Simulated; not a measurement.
# CuO (CsCl type): one cell, many starting occupations

Aim: start the open shells of CuO (CsCl type) from different occupation matrices at one fixed cell, and see in which states the SCF ends. Cell and atoms stay fixed. The cell was built by placing the elements on the sites of a structure type; the runs don't test whether it is the stable form.

Computed with an electronic-structure code (DFT PBE+U (U_eff = 7 eV on Cu d), plane waves, PAW, unless a step's input says otherwise).

**1. The starting structure**

Symmetry: Pm-3m, No. 221, cubic system. Conventional cell: a = 2.553 Å, b = 2.553 Å, c = 2.553 Å, α = 90.00°, β = 90.00°, γ = 90.00°. Cu (site symmetry m-3m) is surrounded by 8 O at 2.21 Å. O (site symmetry m-3m) has 8 Cu at 2.21 Å as nearest neighbours.

As a file:

```cif
data_structure
_symmetry_space_group_name_H-M 'P 1'
_symmetry_Int_Tables_number 1
_cell_length_a 2.5526
_cell_length_b 2.5526
_cell_length_c 2.5526
_cell_angle_alpha 90.000
_cell_angle_beta 90.000
_cell_angle_gamma 90.000
_cell_volume 16.63
loop_
_atom_site_label
_atom_site_type_symbol
_atom_site_fract_x
_atom_site_fract_y
_atom_site_fract_z
_atom_site_occupancy
Cu1 Cu 0.00000 0.00000 0.00000 1
O1 O 0.50000 0.50000 0.50000 1
```

Magnetic order typed: ferromagnetic.

The runs: from atoms, symmetry kept, no search; natural orbitals of the symmetric run, filled by rank; random orbitals: single harmonics, first filling; random orbitals: fully mixed, first filling; random orbitals: drawn by pairs, first filling.

**2. From atoms, symmetry kept, no search**

File input.yaml:

```yaml
crystal:
  lattice:
    - [2.55255061, 0.0, 0.0]
    - [0.0, 2.55255061, 0.0]
    - [0.0, 0.0, 2.55255061]
  atoms:
    - { symbol: Cu, position: [0.0, 0.0, 0.0], spin: 1.0, spin_axis: [0.57735, 0.57735, 0.57735] }
    - { symbol: O, position: [0.5, 0.5, 0.5] }
basis:
  ecutwfc: 420
  ecutrho_ratio: 4
kpoints:
  mp_grid: { grid: [7, 7, 7] }
hamiltonian:
  xc: pbe
  hubbard: { sites: [{ site: 0, l: d, u_eff: 7.0 }] }
scf:
  occupations: { method: gaussian, width: 0.05 }
  lower_state_search: "off"
  max_iter: 150
output:
  forces: true
  stress: true
  eigenvalues: true
  populations: true
  hubbard: { sites: [{ site: 0, l: d }] }
magnetization:
  noncollinear: true
  spin_orbit: true
```

This run includes spin–orbit coupling.

Started as:

```bash
$ dft run input.yaml --threads 2 --pin off --max-ram 3072MiB --backend cpu --events-out ev --progress --plain --runs-dir out
```

The log of the run, shortened:

```text
Warning: output.stress: scf.convergence.dr2_threshold = 1e-7 eV (the SCF's general default) is looser than the 2e-10 eV advised for a printed stress (1e-10 eV for each atom of the cell: 2). What an SCF threshold leaves in a stress goes as its square root, and in the free energy as the [...]
Warning: RAYON_NUM_THREADS=2 ignored (pool sized by the plan → 2); use --threads N
Cu: projections on atomic orbitals take those of the free atom [Ne] 3s2 3p6 3d10 4s1, of charge +0.00 (hamiltonian.pseudopotentials.projection_atoms); the dataset's partial waves leave at most 2.0e-9 of an orbital's norm unspanned inside its sphere
O: projections on atomic orbitals take those of the free atom [He] 2s2 2p4, of charge +0.00 (hamiltonian.pseudopotentials.projection_atoms); the dataset's partial waves leave at most 1.5e-11 of an orbital's norm unspanned inside its sphere
[...]
  atom   2  O      0.00000000    -0.00000000    -0.00000000
[...]
--- Stress (GPa, compression-positive) ---
       29.312110       0.052913       0.052913
        0.052913      29.312110       0.052913
        0.052913       0.052913      29.312110
  P = ⅓ Tr σ = 29.3121 GPa (293.121 kbar)
--- Band table (eV; the first three rows and the last of 44) ---
[...]
Occupation matrices written to <dir>
--- Löwdin populations: 2 sites ---
  site symbol       q [e]
     0     Cu     18.1641
     1      O      6.7388
  spilling = 0.003883 (of n_electrons = 25.000000)
--- Occupation matrices: 1 shell (run DFT+U table (all-electron-ortho-atomic); ε = 2.94e-3) ---
  Cu0 d_3D: site group Oh (m-3m)
  Cu0 d_3D spinor Tr n = 9.6902  λ = 0.896 0.907 0.916 0.993 0.993 0.996 0.996 0.998 0.998 0.998  [xz 0.33 (T2g 1.00) E5/2g(0.70) | xz 0.33 (T2g 1.00) G3/2g(0.63) | xz 0.33 (T2g 1.00) G3/2g(1.00) | 7× z2 0.29 (Eg 0.57) G3/2g(0.87)]
  Tr n, λ and their labels are of the run-group-symmetrised matrices; stabiliser: 12 of 96 elements of G0×{1,Θ} (closed), max defect 3.7e-15 at τ = 6.2e-4
```

Run time: 8.9 s. Hardware: 2 threads of Arm Neoverse V2, shared host; peak memory 0.43 GiB.

End state: no gap, pressure 29.3 GPa, moments in spheres Cu1 (0.18, 0.18, 0.18); O2 (0.41, 0.41, 0.41) μB, largest force component 0.00 eV/Å, 6 symmetry operations imposed.

How the shells are filled (orbitals counted by the eigenvalues of the occupation matrices):

```
         shell     channel  electrons  over 0.8  0.2 to 0.8  under 0.2
Cu 3d (atom 1)  both spins       9.69        10           0          0
```

Spin moments on the atoms, as numbers:

```
atom  x (μB)  y (μB)  z (μB)
 Cu1    0.18    0.18    0.18
  O2    0.41    0.41    0.41
```

**3. Natural orbitals of the symmetric run, filled by rank**

File input.yaml:

```yaml
crystal:
  lattice:
    - [2.55255061, 0.0, 0.0]
    - [0.0, 2.55255061, 0.0]
    - [0.0, 0.0, 2.55255061]
  atoms:
    - { symbol: Cu, position: [0.0, 0.0, 0.0], spin: 1.0, spin_axis: [0.57735, 0.57735, 0.57735] }
    - { symbol: O, position: [0.5, 0.5, 0.5] }
basis:
  ecutwfc: 420
  ecutrho_ratio: 4
kpoints:
  mp_grid: { grid: [7, 7, 7] }
hamiltonian:
  xc: pbe
  hubbard:
    sites:
      - { site: 0, l: d, u_eff: 7.0, starting_ns: [{ occupation_matrix: s0 }] }
    occupation_matrices:
      s0:
        spinor_matrix:
          - [[0.96979, 0.0], [-0.00187, 0.00327], [-0.0019, -0.00322], [0.0, 0.0002], [-0.00369, 2.0e-05], [0.00029, -0.00029], [-0.00192, -0.00703], [0.007, 0.0018], [-0.00028, -0.00027], [0.00501, -0.00508]]
          - [[-0.00187, -0.00327], [0.90196, 0.0], [0.03344, -0.05869], [-0.00316, 0.00187], [-0.03344, -0.05764], [0.00703, 0.00192], [0.09295, -0.09295], [0.0345, 0.12585], [0.00176, -0.00687], [0.12441, 0.03306]]
          - [[-0.0019, 0.00322], [0.03344, 0.05869], [0.90295, 0.0], [0.00316, 0.0018], [-0.03328, 0.05716], [-0.0018, -0.007], [-0.12585, -0.0345], [0.0916, -0.0916], [-0.00679, 0.00186], [-0.03262, -0.12355]]
          - [[0.0, -0.0002], [-0.00316, -0.00187], [0.00316, -0.0018], [0.9698, 0.0], [3.0e-05, -0.00359], [0.00027, 0.00028], [0.00687, -0.00176], [-0.00186, 0.00679], [0.00027, -0.00027], [0.00486, 0.00495]]
          - [[-0.00369, -2.0e-05], [-0.03344, 0.05764], [-0.03328, -0.05716], [3.0e-05, 0.00359], [0.90475, 0.0], [0.00508, -0.00501], [-0.03306, -0.12441], [0.12355, 0.03262], [-0.00495, -0.00486], [0.08914, -0.08914]]
          - [[0.00029, 0.00029], [0.00703, -0.00192], [-0.0018, 0.007], [0.00027, -0.00028], [0.00508, 0.00501], [0.96922, 0.0], [-0.00698, 0.01222], [-0.00711, -0.01203], [1.0e-05, 0.00076], [-0.01378, 9.0e-05]]
          - [[-0.00192, 0.00703], [0.09295, 0.09295], [-0.12585, 0.0345], [0.00687, 0.00176], [-0.03306, 0.12441], [-0.00698, -0.01222], [0.71606, 0.0], [0.12479, -0.21903], [-0.01178, 0.00698], [-0.12479, -0.21511]]
          - [[0.007, -0.0018], [0.0345, -0.12585], [0.0916, 0.0916], [-0.00186, -0.00679], [0.12355, -0.03262], [-0.00711, 0.01203], [0.12479, 0.21903], [0.71975, 0.0], [0.01181, 0.00673], [-0.12422, 0.21334]]
          - [[-0.00028, 0.00027], [0.00176, 0.00687], [-0.00679, -0.00186], [0.00027, 0.00027], [-0.00495, 0.00486], [1.0e-05, -0.00076], [-0.01178, -0.00698], [0.01181, -0.00673], [0.96926, 0.0], [0.00012, -0.01341]]
          - [[0.00501, 0.00508], [0.12441, -0.03306], [-0.03262, 0.12355], [0.00486, -0.00495], [0.08914, 0.08914], [-0.01378, -9.0e-05], [-0.12479, 0.21511], [-0.12422, -0.21334], [0.00012, 0.01341], [0.72647, 0.0]]
    ns_hold: { iters: 10 }
scf:
  occupations: { method: gaussian, width: 0.05 }
  lower_state_search: "off"
  max_iter: 150
output:
  forces: true
  stress: true
  eigenvalues: true
  populations: true
  hubbard: { sites: [{ site: 0, l: d }] }
  write_density: true
  write_potential: true
  elf: true
  volumetric_format: npy
magnetization:
  noncollinear: true
  spin_orbit: true
```

The typed matrices are held for 10 cycles. This run includes spin–orbit coupling.

Started as:

```bash
$ dft run input.yaml --threads 2 --pin off --max-ram 3072MiB --backend cpu --events-out ev --progress --plain --runs-dir out
```

The log of the run, shortened:

```text
Warning: crystal.symmetry: narrowed to the stabiliser of the occupation matrices — unitary ops 6 → 2, anti-unitary 6 → 0; lowered by the specified shell (site 0, l: d); largest admitted image defect 4.4e-16, smallest excluded 3.7e-3 — at a rounding scale rather than a splitting's, so [...]
Warning: output.stress: scf.convergence.dr2_threshold = 1e-7 eV (the SCF's general default) is looser than the 2e-10 eV advised for a printed stress (1e-10 eV for each atom of the cell: 2). What an SCF threshold leaves in a stress goes as its square root, and in the free energy as the [...]
Warning: RAYON_NUM_THREADS=2 ignored (pool sized by the plan → 2); use --threads N
[...]
WARN: hamiltonian.hubbard: on 1 of 1 specified blocks the occupation matrix of this SCF's result fails the test of the specified filling. At site 0 (sites count from 0 in the list of atoms of the cell that this SCF solves) the least filled combination of the orbitals specified full has [...]
  P = ⅓ Tr σ = 29.3113 GPa (293.113 kbar)
--- Band table (eV; the first three rows and the last of 172) ---
[...]
Occupation matrices written to <dir>
--- Löwdin populations: 2 sites ---
  site symbol       q [e]
     0     Cu     18.1641
     1      O      6.7388
  spilling = 0.003883 (of n_electrons = 25.000000)
--- Occupation matrices: 1 shell (run DFT+U table (all-electron-ortho-atomic); ε = 1.62e-3) ---
  Cu0 d_3D: site group Oh (m-3m)
  Cu0 d_3D spinor Tr n = 9.6902  λ = 0.896 0.907 0.916 0.993 0.993 0.996 0.996 0.998 0.998 0.998  [xy 0.33 (T2g 1.00) E5/2g(0.70) | xz 0.33 (T2g 1.00) G3/2g(0.63) | xz 0.33 (T2g 1.00) G3/2g(1.00) | 2× x2-y2 0.50 (Eg 1.00) G3/2g(1.00) | 2× z2 0.50 (Eg 1.00) G3/2g(1.00) | 3× xy 0.33 (T2g [...]
  specified occupation → Cu0 d_3D spinor: matrix, ‖Δ‖_F = 0.8828, Tr Δ = -0.9401, displaced = 0.5873, d_λ = 0.8827; orbital distance = 0.0510
  Tr n, λ and their labels are of the run-group-symmetrised matrices; stabiliser: 12 of 96 elements of G0×{1,Θ} (closed), max defect 3.9e-5 at τ = 3.4e-4
```

It took 63 s on 2 threads of Arm Neoverse V2, shared host; peak memory 0.61 GiB.

End state: no gap, pressure 29.3 GPa, moments in spheres Cu1 (0.18, 0.18, 0.18); O2 (0.41, 0.41, 0.41) μB, largest force component 0.00 eV/Å, 2 symmetry operations imposed. The program reports that the typed filling wasn't kept.

The shells' filling, with natural orbitals sorted by occupation:

```
         shell     channel  electrons  over 0.8  0.2 to 0.8  under 0.2
Cu 3d (atom 1)  both spins       9.69        10           0          0
```

Spin moments on the atoms, as numbers:

```
atom  x (μB)  y (μB)  z (μB)
 Cu1    0.18    0.18    0.18
  O2    0.41    0.41    0.41
```

Density in a lattice plane of the grid's cell (edges 2.55 and 2.55 Å, at 0.000 of the third edge), which holds Cu.

Ten even steps from '0' (0.18 e/Å³) to '9' (70.56 e/Å³):
```
765310000000000000001356
543210000000000000001234
221100000000000000000112
110000000000000000000001
000000000000000000000000
000000000000000000000000
000000000000000000000000
000000000000000000000000
000000000000000000000000
000000000000000000000000
000000000000000000000000
000000000000000000000000
000000000000000000000000
000000000000000000000000
000000000000000000000000
110000000000000000000001
221100000000000000000112
543210000000000000001234
765310000000000000001356
986421000000000000012468
```
Columns run along the first of these edges and rows up along the second, over one cell in 24 and 20 even steps from the bottom left corner. Atoms in the plane (fractional): Cu at (0.00, 0.00).

ELF in the same plane.

Values, 12 rows by 12 columns:
```
0.83 0.70 0.41 0.23 0.16 0.12 0.11 0.12 0.16 0.23 0.41 0.70
0.50 0.41 0.27 0.18 0.13 0.11 0.10 0.11 0.13 0.18 0.27 0.41
0.25 0.23 0.18 0.14 0.10 0.09 0.09 0.09 0.10 0.14 0.18 0.23
0.17 0.16 0.13 0.10 0.09 0.08 0.08 0.08 0.09 0.10 0.13 0.16
0.12 0.12 0.11 0.09 0.08 0.08 0.07 0.08 0.08 0.09 0.11 0.12
0.11 0.11 0.10 0.09 0.08 0.07 0.07 0.07 0.08 0.09 0.10 0.11
0.12 0.12 0.11 0.09 0.08 0.08 0.07 0.08 0.08 0.09 0.11 0.12
0.17 0.16 0.13 0.10 0.09 0.08 0.08 0.08 0.09 0.10 0.13 0.16
0.25 0.23 0.18 0.14 0.10 0.09 0.09 0.09 0.10 0.14 0.18 0.23
0.50 0.41 0.27 0.18 0.13 0.11 0.10 0.11 0.13 0.18 0.27 0.41
0.83 0.70 0.41 0.23 0.16 0.12 0.11 0.12 0.16 0.23 0.41 0.70
0.92 0.83 0.50 0.25 0.17 0.12 0.11 0.12 0.17 0.25 0.50 0.83
```
Columns run along the first of these edges and rows up along the second, over one cell in 12 and 12 even steps from the bottom left corner. Atoms in the plane (fractional): Cu at (0.00, 0.00).

Both are smooth fields of the valence electrons: close to the nuclei they are not physical.

Maxima of ELF outside the ion cores: 0.80 in the shell around O, 0.6 Å from O.

The z part of the spin density in a lattice plane of the grid's cell (edges 2.55 and 2.55 Å, at 0.000 of the third edge), which holds Cu.

Ten even steps from ' ' (-0.01 e/Å³) to '@' (0.90 e/Å³):
```
##**++--..                              ..--++**
++==--::..                              ..::--==
::......                                  ......
                                                
                                                
                                                
                                                
                                                
                                                
                                                
                                                
                                                
                                                
                                                
                                                
                                                
::......                                  ......
++==--::..                              ..::--==
##**++--..                              ..--++**
@@%%**--..                              ..--**%%
```
Columns run along the first of these edges and rows up along the second, over one cell in 24 and 20 even steps from the bottom left corner. Atoms in the plane (fractional): Cu at (0.00, 0.00).

ELF in the plane through atom 1 (Cu) and two of its nearest O neighbours, 7.2 Å on a side, that atom in the middle and its first bond to the right.

Ten even steps from ' ' (0.08) to '@' (0.92):
```
%%##==..    ..::..      --##%%%%##--    ....::..  
::..                ..    ..::::                  
    ....      ::++####++..      ......      ::**##
..--**++..  ..++%%####%%**..  ..==**==..  ..##%%##
..++@@##::  ..**%%++==%%##..  ::##@@**..  ::####==
..::--::..    ==##%%%%%%==..  ..::--::..  ..++%%%%
                ::====::                      --==
    ..--++**==..                  ..==++++--      
    ==%%%%##%%**..  ..--==--..  ..**%%##%%%%==    
    **%%====####..  ::##@@##::  ..####====%%**    
    ==%%%%##%%**..  ..--==--..  ..**%%##%%%%==    
      --++++==..                  ..==**++--..    
==--                      ::====::                
%%%%++..  ..::--::..  ..==%%%%%%##==    ..::--::..
==####::  ..**@@##::  ..##%%==++%%**..  ::##@@++..
##%%##..  ..==**==..  ..**%%####%%++..  ..++**--..
##**::      ......      ..++####++::      ....    
                  ::::..    ..                ..::
  ..::....    --##%%%%##--      ..::..    ..==##%%
```
Atoms in the plane (Å from the middle): O (-0.7, 2.1), Cu (1.5, 2.1), O (2.2, 0.0), Cu (-2.9, 2.1), O (-2.2, 0.0), Cu (0.0, 0.0), O (0.7, -2.1), Cu (2.9, -2.1), Cu (-1.5, -2.1).

[end of part 1 of 4]
